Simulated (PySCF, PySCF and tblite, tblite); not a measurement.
# C5H13BGeO2: conformers and averaged spectra, part 2 of 3

PySCF and tblite. Atoms count from 0. The steps go on from the part before.

### Step 3. GFN2-xTB relaxation, conformer 3

The job: settings as JSON, then the geometry in Å.

```
{"job": {"xc": "GFN2-xTB", "basis": "xTB", "kind": "relax"}, "charge": 0, "multiplicity": 1}
O     -1.774700     1.358100     1.475000
B     -1.805800     0.119000     0.703200
O     -2.680600    -0.970000     1.136900
C     -0.945900    -0.035200    -0.654300
C     -0.084000     1.196900    -0.991300
C      1.056900     1.499700    -0.023300
Ge     2.215800    -0.042900     0.165700
C      0.956300    -1.496200     0.363200
C     -0.143500    -1.374500    -0.700500
H     -2.505300     1.910700     1.077500
H     -2.143300    -1.522700     1.741400
H     -1.716300    -0.120200    -1.445300
H      0.344100     1.057200    -2.003500
H     -0.734900     2.093500    -1.062000
H      1.660900     2.359900    -0.400500
H      0.664300     1.777800     0.989500
H      3.122800     0.081800     1.423100
H      3.042400    -0.246700    -1.125400
H      0.511800    -1.471200     1.384500
H      1.491400    -2.462700     0.235200
H     -0.853700    -2.219700    -0.582200
H      0.310600    -1.473100    -1.707600
```

What it wrote:

```text
step      E/eV     max force
  0    -779.57925    2.798
  1    -779.86211    1.638
  2    -779.98236    0.973
  3    -780.01459    0.773
  4    -780.06237    0.392
  5    -780.07442    0.326
  6    -780.10004    0.365
  7    -780.11275    0.404
  8    -780.12564    0.313
  9    -780.13209    0.247
 10    -780.13807    0.314
 11    -780.14810    0.430
 12    -780.17015    0.898
 13    -780.19646    1.087
 14    -780.26357    0.978
 15    -780.30441    0.960
 16    -780.28937    1.949
 17    -780.36228    0.430
 18    -780.38463    0.389
 19    -780.42779    1.907
 20    -780.46711    0.388
 21    -780.48180    0.312
 22    -780.50653    0.850
 23    -780.52053    0.294
 24    -780.53276    0.282
 25    -780.54399    0.343
 26    -780.55750    0.451
 27    -780.57618    0.604
 28    -780.60629    0.800
 29    -780.65345    0.855
 30    -780.72126    0.821
 31    -780.79605    0.511
 32    -780.73138    2.789
 33    -780.86002    0.910
 34    -780.88776    0.394
 35    -780.91974    0.665
 36    -780.95075    0.770
 37    -780.97150    0.340
 38    -780.98921    0.277
 39    -780.99933    0.389
 40    -781.00795    0.206
 41    -781.01488    0.133
 42    -781.01892    0.101
 43    -781.02074    0.115
 44    -781.02334    0.114
 45    -781.02520    0.092
 46    -781.02632    0.069
 47    -781.02703    0.098
 48    -781.02795    0.113
 49    -781.02909    0.109
 50    -781.03023    0.096
 51    -781.03118    0.078
 52    -781.03214    0.077
 53    -781.03337    0.089
 54    -781.03490    0.118
 55    -781.03648    0.117
 56    -781.03790    0.085
 57    -781.03914    0.071
 58    -781.04011    0.078
 59    -781.04070    0.059
 60    -781.04101    0.039
 61    -781.04101    0.039
 62    -781.04115    0.031
 63    -781.04146    0.043
 64    -781.04160    0.028
 65    -781.04173    0.031
 66    -781.04191    0.027
 67    -781.04207    0.031
 68    -781.04219    0.022
 69    -781.04228    0.024
 70    -781.04241    0.030
 71    -781.04259    0.042
 72    -781.04280    0.036
 73    -781.04299    0.027
 74    -781.04317    0.028
 75    -781.04337    0.034
 76    -781.04358    0.035
 77    -781.04374    0.022
 78    -781.04384    0.018
 79    -781.04393    0.018
 80    -781.04402    0.022
 81    -781.04414    0.022
 82    -781.04425    0.022
 83    -781.04432    0.017
 84    -781.04438    0.020
 85    -781.04444    0.018
 86    -781.04450    0.019
 87    -781.04457    0.020
 88    -781.04464    0.020
 89    -781.04473    0.019
 90    -781.04483    0.024
 91    -781.04493    0.023
 92    -781.04498    0.015
 93    -781.04502    0.014
 94    -781.04506    0.013
 95    -781.04510    0.018
 96    -781.04516    0.019
 97    -781.04520    0.016
 98    -781.04524    0.012
 99    -781.04527    0.013
100    -781.04531    0.017
101    -781.04536    0.019
102    -781.04541    0.016
103    -781.04544    0.014
104    -781.04548    0.013
105    -781.04552    0.015
106    -781.04557    0.014
107    -781.04561    0.012
108    -781.04564    0.012
109    -781.04566    0.013
110    -781.04569    0.012
111    -781.04572    0.014
112    -781.04576    0.013
113    -781.04580    0.016
114    -781.04583    0.015
115    -781.04586    0.010
116    -781.04587    0.008
117    -781.04589    0.008
118    -781.04591    0.009
119    -781.04592    0.010
120    -781.04594    0.012
121    -781.04596    0.012
122    -781.04598    0.011
123    -781.04600    0.009
124    -781.04601    0.010
125    -781.04603    0.012
126    -781.04605    0.013
127    -781.04607    0.013
128    -781.04609    0.012
129    -781.04611    0.009
130    -781.04613    0.009
131    -781.04614    0.009
132    -781.04615    0.008
133    -781.04616    0.007
134    -781.04617    0.007
135    -781.04618    0.007
136    -781.04619    0.005
137    -781.04619    0.006
138    -781.04620    0.005
139    -781.04620    0.008
140    -781.04621    0.007
141    -781.04621    0.005
142    -781.04622    0.005
143    -781.04623    0.006
144    -781.04624    0.011
145    -781.04625    0.009
146    -781.04626    0.006
147    -781.04627    0.005
148    -781.04628    0.007
149    -781.04628    0.009
150    -781.04629    0.006
151    -781.04630    0.007
152    -781.04631    0.007
153    -781.04632    0.013
154    -781.04633    0.013
155    -781.04634    0.008
156    -781.04635    0.005
157    -781.04636    0.007
158    -781.04637    0.011
159    -781.04638    0.010
160    -781.04638    0.005
161    -781.04639    0.005
162    -781.04639    0.008
163    -781.04640    0.009
164    -781.04640    0.006
165    -781.04641    0.005
166    -781.04641    0.005
167    -781.04642    0.011
168    -781.04643    0.011
169    -781.04643    0.005
170    -781.04644    0.004
```

Relaxing gained 1.467 eV and moved the atoms by 0.31 Å on average (rms).

**GFN2-xTB relaxation, conformer 4**

The job: settings as JSON, then the geometry in Å.

```
{"job": {"xc": "GFN2-xTB", "basis": "xTB", "kind": "relax"}, "charge": 0, "multiplicity": 1}
O     -2.767900     1.369900    -0.881600
B     -2.312600     0.219000    -0.130200
O     -3.263600    -0.796900     0.317700
C     -0.750100     0.050200     0.245000
C     -0.195000    -1.235800    -0.421300
C      1.172700    -1.651700     0.106100
Ge     2.456700    -0.213500    -0.154300
C      1.469000     1.342400     0.450600
C      0.054100     1.309700    -0.139600
H     -3.018100     2.044200    -0.189100
H     -3.323700    -1.439500    -0.437900
H     -0.708300    -0.085400     1.359500
H     -0.888400    -2.087600    -0.241500
H     -0.125500    -1.083200    -1.531900
H      1.102800    -1.871500     1.195200
H      1.531900    -2.555200    -0.413600
H      2.789300    -0.074700    -1.654500
H      3.728300    -0.440200     0.704600
H      1.992700     2.259100     0.123500
H      1.417700     1.332300     1.562100
H      0.103600     1.407700    -1.244100
H     -0.475800     2.220100     0.241500
```

What it wrote:

```text
step      E/eV     max force
  0    -779.54142    2.703
  1    -779.82638    1.654
  2    -779.94963    0.925
  3    -779.98347    0.794
  4    -780.02434    0.400
  5    -780.03583    0.270
  6    -780.06105    0.408
  7    -780.07250    0.347
  8    -780.08276    0.305
  9    -780.08793    0.147
 10    -780.09132    0.162
 11    -780.09477    0.211
 12    -780.10189    0.311
 13    -780.11952    0.755
 14    -780.14054    1.082
 15    -780.19803    1.687
 16    -780.30031    1.328
 17    -780.44007    1.003
 18    -780.55070    1.029
 19    -780.66406    0.926
 20    -780.74417    0.704
 21    -780.60661    2.782
 22    -780.80881    0.526
 23    -780.83255    0.472
 24    -780.87809    0.910
 25    -780.89117    0.298
 26    -780.90499    0.442
 27    -780.92233    0.348
 28    -780.93072    0.218
 29    -780.93863    0.203
 30    -780.94654    0.201
 31    -780.95274    0.162
 32    -780.95811    0.160
 33    -780.96403    0.141
 34    -780.96992    0.212
 35    -780.97449    0.161
 36    -780.97778    0.140
 37    -780.98105    0.161
 38    -780.98546    0.179
 39    -780.99045    0.169
 40    -780.99393    0.102
 41    -780.99625    0.115
 42    -780.99809    0.133
 43    -780.99970    0.126
 44    -781.00065    0.054
 45    -781.00117    0.040
 46    -781.00161    0.074
 47    -781.00216    0.100
 48    -781.00266    0.078
 49    -781.00295    0.032
 50    -781.00295    0.032
 51    -781.00304    0.027
 52    -781.00326    0.033
 53    -781.00340    0.034
 54    -781.00354    0.029
 55    -781.00365    0.022
 56    -781.00377    0.021
 57    -781.00389    0.030
 58    -781.00402    0.030
 59    -781.00413    0.020
 60    -781.00420    0.020
 61    -781.00427    0.020
 62    -781.00433    0.021
 63    -781.00438    0.018
 64    -781.00444    0.016
 65    -781.00450    0.026
 66    -781.00459    0.034
 67    -781.00469    0.031
 68    -781.00478    0.025
 69    -781.00488    0.022
 70    -781.00498    0.032
 71    -781.00511    0.039
 72    -781.00527    0.036
 73    -781.00546    0.037
 74    -781.00568    0.041
 75    -781.00596    0.052
 76    -781.00631    0.065
 77    -781.00672    0.057
 78    -781.00715    0.049
 79    -781.00764    0.051
 80    -781.00830    0.069
 81    -781.00910    0.089
 82    -781.00982    0.072
 83    -781.01020    0.061
 84    -781.01021    0.067
 85    -781.01048    0.026
 86    -781.01059    0.038
 87    -781.01085    0.056
 88    -781.01114    0.070
 89    -781.01147    0.048
 90    -781.01173    0.033
 91    -781.01194    0.036
 92    -781.01216    0.036
 93    -781.01242    0.036
 94    -781.01273    0.050
 95    -781.01302    0.044
 96    -781.01337    0.043
 97    -781.01363    0.041
 98    -781.01395    0.034
 99    -781.01421    0.036
100    -781.01460    0.035
101    -781.01489    0.037
102    -781.01521    0.048
103    -781.01549    0.043
104    -781.01586    0.044
105    -781.01620    0.043
106    -781.01637    0.029
107    -781.01655    0.035
108    -781.01673    0.041
109    -781.01695    0.053
110    -781.01715    0.039
111    -781.01731    0.028
112    -781.01745    0.030
113    -781.01758    0.034
114    -781.01770    0.023
115    -781.01781    0.024
116    -781.01790    0.027
117    -781.01798    0.030
118    -781.01806    0.023
119    -781.01814    0.020
120    -781.01823    0.022
121    -781.01832    0.034
122    -781.01841    0.033
123    -781.01850    0.019
124    -781.01857    0.016
125    -781.01863    0.019
126    -781.01868    0.022
127    -781.01872    0.015
128    -781.01877    0.016
129    -781.01882    0.016
130    -781.01888    0.022
131    -781.01893    0.020
132    -781.01899    0.019
133    -781.01904    0.017
134    -781.01912    0.022
135    -781.01922    0.027
136    -781.01935    0.025
137    -781.01948    0.023
138    -781.01960    0.020
139    -781.01970    0.024
140    -781.01980    0.025
141    -781.01991    0.024
142    -781.01999    0.034
143    -781.02010    0.022
144    -781.02019    0.016
145    -781.02030    0.023
146    -781.02035    0.021
147    -781.02044    0.015
148    -781.02048    0.013
149    -781.02051    0.012
150    -781.02055    0.013
151    -781.02059    0.016
152    -781.02063    0.013
153    -781.02066    0.012
154    -781.02068    0.013
155    -781.02070    0.008
156    -781.02071    0.007
157    -781.02072    0.007
158    -781.02073    0.006
159    -781.02074    0.007
160    -781.02074    0.007
161    -781.02075    0.006
162    -781.02075    0.004
163    -781.02076    0.004
```

Hardware: 1 thread of Arm Neoverse V2, shared host.

The energy fell by 1.479 eV, and the atoms moved 0.45 Å (root mean square).

### Step 4. Shieldings, conformer 1: wB97X-D/6-31G*

The job: settings as JSON, then the geometry in Å.

```
{"job": {"xc": "wB97X-D", "basis": "6-31G*", "kind": "nmr", "pop": true}, "charge": 0, "multiplicity": 1}
O      1.120601    -1.547364     0.166211
B      1.642656    -0.351071    -0.173843
O      2.985477    -0.300524    -0.385534
C      0.669756     0.918923    -0.304815
C     -0.383762     0.731914    -1.413944
C     -1.093775    -0.617663    -1.380608
Ge    -1.568709    -1.117734     0.477217
C     -0.622340     0.067041     1.753170
C     -0.012399     1.265461     1.032974
H      1.754590    -2.263180     0.228166
H      3.355472     0.546407    -0.626185
H      1.255885     1.805603    -0.587048
H     -1.126259     1.529954    -1.314497
H      0.098938     0.859042    -2.388710
H     -1.984222    -0.570680    -2.008537
H     -0.445043    -1.383012    -1.802075
H     -1.371921    -2.579551     0.767093
H     -3.067283    -0.908698     0.656507
H      0.162490    -0.499191     2.250831
H     -1.302021     0.422384     2.528449
H      0.719219     1.744946     1.691959
H     -0.797761     2.001003     0.832370
```

What it wrote:

```text
coarse grid: 80992 points
cycle   1  E = -2450.2523008671  dE =  8.741e-01  |g| = 9.112e-01  |ddm| = 4.137e+00
cycle   2  E = -2450.2669116062  dE = -1.461e-02  |g| = 9.241e-01  |ddm| = 1.193e+00
cycle   3  E = -2450.4095801419  dE = -1.427e-01  |g| = 4.933e-02  |ddm| = 5.962e-01
cycle   4  E = -2450.4101052587  dE = -5.251e-04  |g| = 2.986e-02  |ddm| = 6.881e-02
cycle   5  E = -2450.4102966632  dE = -1.914e-04  |g| = 5.569e-03  |ddm| = 2.904e-02
cycle   6  E = -2450.4103035700  dE = -6.907e-06  |g| = 1.316e-03  |ddm| = 7.070e-03
final grid: 172544 points
cycle   7  E = -2450.4093126794  dE = -2.065e-06  |g| = 1.835e-03  |ddm| = 4.831e-03
cycle   8  E = -2450.4093126915  dE = -1.205e-08  |g| = 1.880e-03  |ddm| = 2.411e-03
cycle   9  E = -2450.4093131899  dE = -4.984e-07  |g| = 1.476e-04  |ddm| = 1.132e-03
cycle  10  E = -2450.4093131943  dE = -4.382e-09  |g| = 6.447e-05  |ddm| = 1.648e-04
cycle  11  E = -2450.4093131953  dE = -1.015e-09  |g| = 1.372e-05  |ddm| = 9.462e-05
cycle  12  E = -2450.4093131954  dE = -5.639e-11  |g| = 3.491e-06  |ddm| = 2.346e-05
converged SCF energy = -2450.4093131954

GIAO shielding tensors (ppm)
atom      isotropic    diamagn.    paramagn.     s11        s22        s33       span
  0 O      227.046     388.684    -161.638    155.869    246.348    278.921    123.052
  1 B       87.875     197.617    -109.742     69.234     88.255    106.137     36.902
  2 O      221.249     388.908    -167.658    120.629    264.632    278.488    157.859
  3 C      172.190     243.974     -71.784    166.339    171.909    178.323     11.984
  4 C      165.952     242.826     -76.874    152.913    166.449    178.492     25.579
  5 C      183.694     242.768     -59.074    177.605    185.117    188.361     10.756
  6 Ge    1693.999    2757.546   -1063.547   1648.191   1670.643   1763.163    114.972
  7 C      183.765     242.751     -58.986    177.646    185.236    188.411     10.765
  8 C      165.936     242.830     -76.894    152.946    166.367    178.495     25.549
  9 H       28.681      28.539       0.142     22.451     24.214     39.379     16.928
 10 H       28.612      29.459      -0.847     22.836     25.540     37.460     14.624
 11 H       31.600      31.985      -0.384     27.821     29.024     37.956     10.136
 12 H       30.784      31.160      -0.376     26.772     29.216     36.364      9.592
 13 H       30.308      30.385      -0.077     25.104     28.777     37.044     11.940
 14 H       31.430      29.137       2.293     26.018     28.658     39.614     13.596
 15 H       31.152      30.230       0.921     27.910     28.668     36.877      8.967
 16 H       28.447      29.797      -1.350     21.492     23.512     40.338     18.846
 17 H       28.404      29.461      -1.057     21.614     22.604     40.993     19.379
 18 H       31.153      30.231       0.922     27.917     28.650     36.890      8.973
 19 H       31.432      29.141       2.292     26.015     28.667     39.615     13.601
 20 H       30.310      30.396      -0.086     25.111     28.779     37.040     11.929
 21 H       30.780      31.159      -0.379     26.751     29.218     36.370      9.619
```

Wall time 41 s (1 thread of Arm Neoverse V2, shared host); peak memory 0.82 GiB.

Key values: HOMO -8.97 eV, LUMO 3.55 eV; dipole 2.81 D.

### Step 5. Single-point energy, conformer 1: PBE0/6-31G*

The job, as its differences from that of step 4:

```diff
@@ -1,2 +1,2 @@
-{"job": {"xc": "wB97X-D", "basis": "6-31G*", "kind": "nmr", "pop": true}, "charge": 0, "multiplicity": 1}
+{"job": {"xc": "PBE0", "basis": "6-31G*", "kind": "sp"}, "charge": 0, "multiplicity": 1}
 O      1.120601    -1.547364     0.166211
```

What it wrote:

```text
coarse grid: 80992 points
cycle   1  E = -2449.5891526030  dE =  5.719e-01  |g| = 9.633e-01  |ddm| = 4.187e+00
cycle   2  E = -2449.4697857303  dE =  1.194e-01  |g| = 1.250e+00  |ddm| = 1.709e+00
cycle   3  E = -2449.7657630269  dE = -2.960e-01  |g| = 7.594e-02  |ddm| = 1.022e+00
cycle   4  E = -2449.7666900536  dE = -9.270e-04  |g| = 3.855e-02  |ddm| = 8.450e-02
cycle   5  E = -2449.7669358231  dE = -2.458e-04  |g| = 8.236e-03  |ddm| = 3.365e-02
cycle   6  E = -2449.7669486253  dE = -1.280e-05  |g| = 3.042e-03  |ddm| = 8.145e-03
cycle   7  E = -2449.7669502262  dE = -1.601e-06  |g| = 4.823e-04  |ddm| = 2.467e-03
final grid: 172544 points
cycle   8  E = -2449.7670374075  dE = -8.333e-08  |g| = 6.670e-04  |ddm| = 2.456e-03
cycle   9  E = -2449.7670372998  dE =  1.077e-07  |g| = 9.982e-04  |ddm| = 1.292e-03
cycle  10  E = -2449.7670374952  dE = -1.954e-07  |g| = 5.619e-05  |ddm| = 7.651e-04
cycle  11  E = -2449.7670374957  dE = -5.334e-10  |g| = 1.299e-05  |ddm| = 4.485e-05
converged SCF energy = -2449.7670374957
```

Run time: 14 s. Hardware: 1 thread of Arm Neoverse V2, shared host; peak memory 0.68 GiB.

Key values: HOMO -7.15 eV, LUMO 1.64 eV; dipole 2.84 D.

### Step 6. Shieldings, conformer 2: wB97X-D/6-31G*

The job: settings as JSON, then the geometry in Å.

```
{"job": {"xc": "wB97X-D", "basis": "6-31G*", "kind": "nmr", "pop": false}, "charge": 0, "multiplicity": 1}
O      1.159073     1.186908    -0.834659
B      1.610729    -0.036013    -0.457809
O      2.888272    -0.435589    -0.648044
C      0.594300    -1.051967     0.245633
C      0.081486    -0.517238     1.596277
C     -0.402299     0.929283     1.555040
Ge    -1.482213     1.262432    -0.071930
C     -1.266000    -0.241590    -1.342982
C     -0.585980    -1.429845    -0.668992
H      1.775055     1.788440    -1.255510
H      3.494583     0.178035    -1.066787
H      1.130215    -1.982820     0.462517
H     -0.741054    -1.160669     1.923390
H      0.879559    -0.607378     2.339660
H     -0.982855     1.140542     2.453807
H      0.453035     1.602509     1.562961
H     -1.211765     2.606550    -0.695788
H     -2.948083     1.345270     0.332309
H     -0.670200     0.088969    -2.191762
H     -2.233264    -0.556253    -1.736416
H     -0.230515    -2.122766    -1.437815
H     -1.322491    -1.967425    -0.063950
```

What it wrote:

```text
coarse grid: 80992 points
cycle   1  E = -2450.2460590031  dE =  8.783e-01  |g| = 9.154e-01  |ddm| = 4.146e+00
cycle   2  E = -2450.2671383142  dE = -2.108e-02  |g| = 9.097e-01  |ddm| = 1.193e+00
cycle   3  E = -2450.4048780981  dE = -1.377e-01  |g| = 4.615e-02  |ddm| = 5.757e-01
cycle   4  E = -2450.4053891477  dE = -5.110e-04  |g| = 2.427e-02  |ddm| = 6.583e-02
cycle   5  E = -2450.4055190502  dE = -1.299e-04  |g| = 6.789e-03  |ddm| = 2.654e-02
cycle   6  E = -2450.4055288807  dE = -9.831e-06  |g| = 1.148e-03  |ddm| = 7.091e-03
final grid: 172544 points
cycle   7  E = -2450.4042115761  dE = -2.473e-06  |g| = 1.521e-03  |ddm| = 4.770e-03
cycle   8  E = -2450.4042116201  dE = -4.409e-08  |g| = 1.509e-03  |ddm| = 1.838e-03
cycle   9  E = -2450.4042119209  dE = -3.007e-07  |g| = 1.452e-04  |ddm| = 8.661e-04
cycle  10  E = -2450.4042119256  dE = -4.777e-09  |g| = 7.057e-05  |ddm| = 1.923e-04
cycle  11  E = -2450.4042119267  dE = -1.116e-09  |g| = 1.568e-05  |ddm| = 9.741e-05
cycle  12  E = -2450.4042119268  dE = -6.321e-11  |g| = 3.059e-06  |ddm| = 2.639e-05
converged SCF energy = -2450.4042119268

GIAO shielding tensors (ppm)
atom      isotropic    diamagn.    paramagn.     s11        s22        s33       span
  0 O      223.816     389.806    -165.990    161.894    246.799    262.754    100.860
  1 B       88.370     198.979    -110.608     70.626     89.530    104.955     34.329
  2 O      229.727     384.753    -155.027    148.893    266.808    273.480    124.587
  3 C      174.301     242.281     -67.980    171.043    172.827    179.033      7.989
  4 C      166.219     242.527     -76.307    152.933    166.869    178.856     25.924
  5 C      183.610     242.866     -59.256    177.453    185.300    188.075     10.622
  6 Ge    1693.943    2757.636   -1063.693   1648.445   1667.978   1765.405    116.960
  7 C      183.786     242.764     -58.978    177.556    185.596    188.206     10.650
  8 C      166.236     242.467     -76.231    153.125    166.685    178.898     25.773
  9 H       29.454      29.850      -0.396     23.561     24.743     40.058     16.496
 10 H       29.357      27.717       1.640     23.940     24.546     39.584     15.645
 11 H       31.145      30.722       0.423     27.449     28.340     37.645     10.196
 12 H       30.795      30.913      -0.118     26.757     29.174     36.453      9.696
 13 H       30.267      30.037       0.230     25.103     28.664     37.034     11.931
 14 H       31.405      29.152       2.253     26.011     28.609     39.595     13.585
 15 H       31.249      30.434       0.814     28.020     28.786     36.939      8.919
 16 H       28.499      30.060      -1.562     21.574     23.647     40.276     18.702
 17 H       28.404      29.492      -1.088     21.600     22.578     41.034     19.434
 18 H       31.217      30.395       0.822     27.973     28.745     36.932      8.959
 19 H       31.413      29.132       2.281     26.014     28.626     39.600     13.586
 20 H       30.271      30.018       0.253     25.096     28.681     37.037     11.941
 21 H       30.793      30.900      -0.106     26.702     29.203     36.475      9.773
```

Run time: 38 s. Hardware: 1 thread of Arm Neoverse V2, shared host; peak memory 0.84 GiB.

Key values: HOMO -8.90 eV, LUMO 3.50 eV; dipole 3.53 D.

(Continued in part 3 of 3.)
